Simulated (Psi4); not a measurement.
# C2H3In (SMILES C#[C][InH2]) at wB97X-D/def2-TZVPD (density fitting, core potential, sweep point 6)

What is the vertical electron affinity of C2H3In at wB97X-D/def2-TZVPD (density fitting, core potential, sweep point 6)? 

Program for the calculation: Psi4 1.11.

4 further runs of the same task are left out: 4 set aside as unsound or not needed.

### 1 Starting point

The species is C2H3In (6 atoms), meant as a singlet with charge 0. As SMILES, `C#[C][InH2]`. Geometry: relaxed at PBE0-D4/def2-TZVP.

Bond lengths: C1–C2 1.210 Å, C2–In3 2.097 Å, C1–H4 1.067 Å, In3–H5 1.713 Å, In3–H6 1.713 Å. Angles: C1–C2–In3 180.0°, C2–C1–H4 180.0°, C2–In3–H5 117.0°, C2–In3–H6 117.0°, H5–In3–H6 126.0°.

### 2 A single-point energy at wB97X-D/def2-TZVPD (density fitting, core potential, sweep point 6)

calc.in reads:

```
memory 1600 MB

molecule molecule1 {
  0 1
  C     -0.35262289    -3.64339197     0.02853486
  C     -0.13303672    -1.36702788     0.01114938
  In     0.24925488     2.57739746    -0.02003110
  H     -0.54613085    -5.64952522     0.04403062
  H      1.27273054     3.93346493    -2.77562973
  H     -0.49019496     4.14889371     2.71175699
  units au
  symmetry c1
}

set globals {
  puream true
  scf_type df
  dft_radial_points 99
  dft_spherical_points 590
}

energy('wb97x-d/def2-TZVPD')
print_variables()
```

Command:

```sh
$ psi4 -i calc.in -o calc.out -n 1
```

calc.out:

```text
[...]
    !!!  WARNING: ECP capability is in beta. Please check occupations closely.  !!!
[...]
  Running in c1 symmetry.
[...]
  Nuclear repulsion =   91.358346432264852
[...]
  Multiplicity = 1
[...]
  Nalpha       = 18
  Nbeta        = 18
[...]
    Number of basis functions: 157
[...]
   @DF-RKS iter   1:  -267.82117982140045   -1.35265e+00   4.98490e-03 DIIS/ADIIS
[...]
   @DF-RKS iter   8:  -268.11277337076820   -1.39236e-07   6.60964e-07 DIIS
[...]
    Orbital Energies [Eh]
    ---------------------
    Doubly Occupied:
       1A    -10.281172     2A    -10.274187     3A     -4.792519
       4A     -3.198263     5A     -3.184739     6A     -3.184062
       7A     -0.875453     8A     -0.866442     9A     -0.865327
      10A     -0.864017    11A     -0.860683    12A     -0.829247
      13A     -0.625381    14A     -0.539586    15A     -0.413393
      16A     -0.393576    17A     -0.367018    18A     -0.353920
[...]
  @DF-RKS Final Energy:  -268.11277337076820
   => Energetics <=
    Nuclear Repulsion Energy =             91.3583464322648524
    One-Electron Energy =                -620.3746598551899751
    Two-Electron Energy =                 280.4722431574095367
    DFT Exchange-Correlation Energy =     -19.5676454224926886
    Empirical Dispersion Energy =          -0.0010576827599085
    VV10 Nonlocal Energy =                  0.0000000000000000
    Total Energy =                       -268.1127733707681955
[...]
 Multipole Moments:
 ------------------------------------------------------------------------------------
     Multipole            Electronic (a.u.)      Nuclear  (a.u.)        Total (a.u.)
 ------------------------------------------------------------------------------------
 L = 1.  Multiply by 2.5417464519 to convert [e a0] to [Debye]
 Dipole X            :          3.3021023           -3.2900290            0.0120733
 Dipole Y            :         34.1181525          -33.9949525            0.1231999
 Dipole Z            :         -0.2665599            0.2657071           -0.0008528
 Magnitude           :                                                    0.1237930
[...]
```

It took 18 s on 1 thread of Intel Xeon Platinum 8488C (Sapphire Rapids), shared host; peak memory 1.1 GiB.

### 3 The doublet anion

c2h3in.dat reads:

```
memory 1600 MB

molecule m {
  -1 2
  C     -0.35262289    -3.64339197     0.02853486
  C     -0.13303672    -1.36702788     0.01114938
  In     0.24925488     2.57739746    -0.02003110
  H     -0.54613085    -5.64952522     0.04403062
  H      1.27273054     3.93346493    -2.77562973
  H     -0.49019496     4.14889371     2.71175699
  units bohr
  symmetry c1
}

set reference uks
set puream true
set scf_type df
set dft_radial_points 99
set dft_spherical_points 590
set maxiter 150

e = energy('wb97x-d/def2-TZVPD')
print_variables()
```

Command:

```sh
$ psi4 -n 1 c2h3in.dat c2h3in.out
```

c2h3in.out:

```text
[...]
    !!!  WARNING: ECP capability is in beta. Please check occupations closely.  !!!
[...]
  Running in c1 symmetry.
[...]
  Nuclear repulsion =   91.358346432264852
[...]
  Multiplicity = 2
[...]
  Nalpha       = 19
  Nbeta        = 18
[...]
    Number of basis functions: 157
[...]
   @DF-UKS iter   1:  -267.64366667362361   -1.17514e+00   5.83385e-03 DIIS/ADIIS
[...]
   @DF-UKS iter  12:  -268.12380344251625   -1.12210e-07   4.15144e-07 DIIS
[...]
   @S^2 Observed:                7.535160558E-01
[...]
    Orbital Energies [Eh]
    ---------------------
    Alpha Occupied:
       1A    -10.111437     2A    -10.105278     3A     -4.575438
       4A     -2.975504     5A     -2.970241     6A     -2.969707
       7A     -0.675964     8A     -0.651301     9A     -0.649020
      10A     -0.646341    11A     -0.646052    12A     -0.644724
      13A     -0.465911    14A     -0.352375    15A     -0.227225
      16A     -0.213855    17A     -0.205834    18A     -0.179554
      19A     -0.005076
    Alpha Virtual:
      20A      0.141930    21A      0.188892    22A      0.200414
      23A      0.205780    24A      0.215903    25A      0.218645
[...]
  @DF-UKS Final Energy:  -268.12380344251625
   => Energetics <=
    Nuclear Repulsion Energy =             91.3583464322648524
    One-Electron Energy =                -627.4055844349525159
    Two-Electron Energy =                 287.5558421782843084
    DFT Exchange-Correlation Energy =     -19.6313499353530254
    Empirical Dispersion Energy =          -0.0010576827599085
    VV10 Nonlocal Energy =                  0.0000000000000000
    Total Energy =                       -268.1238034425162482
[...]
 Multipole Moments:
 ------------------------------------------------------------------------------------
     Multipole            Electronic (a.u.)      Nuclear  (a.u.)        Total (a.u.)
 ------------------------------------------------------------------------------------
 L = 1.  Multiply by 2.5417464519 to convert [e a0] to [Debye]
 Dipole X            :          3.2709946           -3.2900290           -0.0190344
 Dipole Y            :         33.7960474          -33.9949525           -0.1989051
 Dipole Z            :         -0.2639721            0.2657071            0.0017350
 Magnitude           :                                                    0.1998213
[...]
```

Wall time 36 s (1 thread of Intel Xeon Platinum 8488C (Sapphire Rapids), shared host); peak memory 1.1 GiB.

### 4 Summary of results

Level: wB97X-D/def2-TZVPD (density fitting, core potential, sweep point 6).

| quantity | value |
| --- | --- |
| singlet C2H3In: total energy | -268.11277 Eh |
| singlet C2H3In: dipole moment | 0.31 D |
| singlet C2H3In: HOMO energy | -9.63 eV |
| singlet C2H3In: LUMO energy | -0.43 eV |
| singlet C2H3In: HOMO–LUMO gap | 9.20 eV |
| singlet C2H3In: dispersion energy | -2.78 kJ/mol |
| doublet anion: total energy | -268.12380 Eh |
| doublet anion: HOMO energy (highest over α and β) | -0.14 eV |
| doublet anion: LUMO energy (lowest over α and β) | 3.86 eV |
| doublet anion: dispersion energy | -2.78 kJ/mol |
| doublet anion: ⟨S²⟩ | 0.754 |
| vertical electron affinity (to the doublet anion) | 0.300 eV |

**Reading.** At fixed nuclei the extra electron is bound by 0.30 eV (29.0 kJ/mol).
